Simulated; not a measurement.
# CuS: search for lower mean-field states

A script is to give a search for lower mean-field states; the system is CuS.

Program: an electronic-structure code through its Python package. Level of theory: Hartree-Fock/def2-SVP. These are calculated values, not measurements.

### Step 1. The structure

Bond lengths: Cu1–S2 2.120 Å.

The script holds or builds the structure itself.

### Step 2. The code

states.py

```python
"""Does a wider search find a lower mean-field state of CuS?"""

import dft as az
import numpy as np

molecule = (
    az.Crystal.molecule()
    .atom("Cu", (0.0, 0.0, 0.0))
    .atom("S", (0.0, 0.0, 2.12))
)
symbols = [site.symbol for site in molecule.cartesian_sites]

start = np.array([site.position_ang for site in molecule.cartesian_sites])
for factor in [1.0, 1.3]:
    xyz = (start - start.mean(axis=0)) * factor
    scaled = az.Crystal.molecule()
    for symbol, place in zip(symbols, xyz):
        scaled = scaled.atom(symbol, place.tolist())
    calc = scaled.calculation()
    calc = calc.basis(gaussian="def2-SVP").functional("HF")
    calc = calc.spin("collinear", total=1)
    for search in ("off", "standard"):
        try:
            rep = calc.scf(lower_state_search=search).run().report
        except az.DftError as error:
            print(f"x{factor} search {search}: {type(error).__name__}")
            continue
        state = rep["mean_field"]["state"]
        print(f"all distances x{factor}, search {search:8s} E = {rep['free_energy_ev']:.5f} eV  <S^2> = {abs(state['spin_squared']):.3f}  other states met: {len(rep['mean_field']['others'])}")
```

### Step 3. What the engine is handed

The package turns the script's settings into the engine's input (first run):

```yaml
crystal:
  periodic: [false, false, false]
  atoms:
    - { symbol: Cu, position_ang: [0.0, 0.0, -1.06] }
    - { symbol: S, position_ang: [0.0, 0.0, 1.06] }
basis:
  gaussian:
    orbitals: def2-SVP
hamiltonian:
  xc: hf
magnetization:
  spin_polarized: true
  initial_magnetization: 1.0
scf:
  lower_state_search: "off"
```

### Step 4. Running it

Command:

```sh
$ python states.py
```

The log of the run:

```text
all distances x1.0, search off      E = -55405.18201 eV  <S^2> = 0.759  other states met: 0
all distances x1.0, search standard E = -55405.18201 eV  <S^2> = 0.759  other states met: 8
all distances x1.3, search off      E = -55404.57004 eV  <S^2> = 0.909  other states met: 0
all distances x1.3, search standard E = -55404.57004 eV  <S^2> = 0.909  other states met: 9
```

Run time: 8.5 s. Hardware: 1 thread of Arm Neoverse V2, shared host; peak memory 0.18 GiB.

### Step 5. Inputs of later runs

The engine's inputs for the other runs:

Run 2, against run 1:

```diff
@@ -15 +15 @@
-  lower_state_search: "off"
+  lower_state_search: standard
```

Run 3, against run 1:

```diff
@@ -4,2 +4,2 @@
-    - { symbol: Cu, position_ang: [0.0, 0.0, -1.06] }
-    - { symbol: S, position_ang: [0.0, 0.0, 1.06] }
+    - { symbol: Cu, position_ang: [0.0, 0.0, -1.3780000000000001] }
+    - { symbol: S, position_ang: [0.0, 0.0, 1.3780000000000001] }
```

Run 4, against run 1:

```diff
@@ -4,2 +4,2 @@
-    - { symbol: Cu, position_ang: [0.0, 0.0, -1.06] }
-    - { symbol: S, position_ang: [0.0, 0.0, 1.06] }
+    - { symbol: Cu, position_ang: [0.0, 0.0, -1.3780000000000001] }
+    - { symbol: S, position_ang: [0.0, 0.0, 1.3780000000000001] }
@@ -15 +15 @@
-  lower_state_search: "off"
+  lower_state_search: standard
```

Lines on the test bed's own set-up are left out of the output.

### Step 6. What each run gave

From the records of these 4 runs:

```csv
run,search,energy from run 2 (eV),<S²>,SCF cycles,CPU time (s)
1,off,0.0000,0.76,16,0.37
2,standard,0.0000,0.76,379,4
3,off,0.6120,0.91,21,0.34
4,standard,0.6120,0.91,423,3.4
```

### Step 7. Summary of results

| quantity | value |
| --- | --- |
| lower state found by the search | none |
| runs compared | 4 |

**Reading.** The search finds no state below that of the single start. The dearest, run 2, took some 12 times as long as run 3. Notes:
- The count of other states can hold repeated and symmetry-equivalent ends of the search; scaling all distances is a test, and for more than two atoms no physical path.
- The species is open-shell (spin multiplicity 2).
- The spin state was assumed, and another may lie lower.
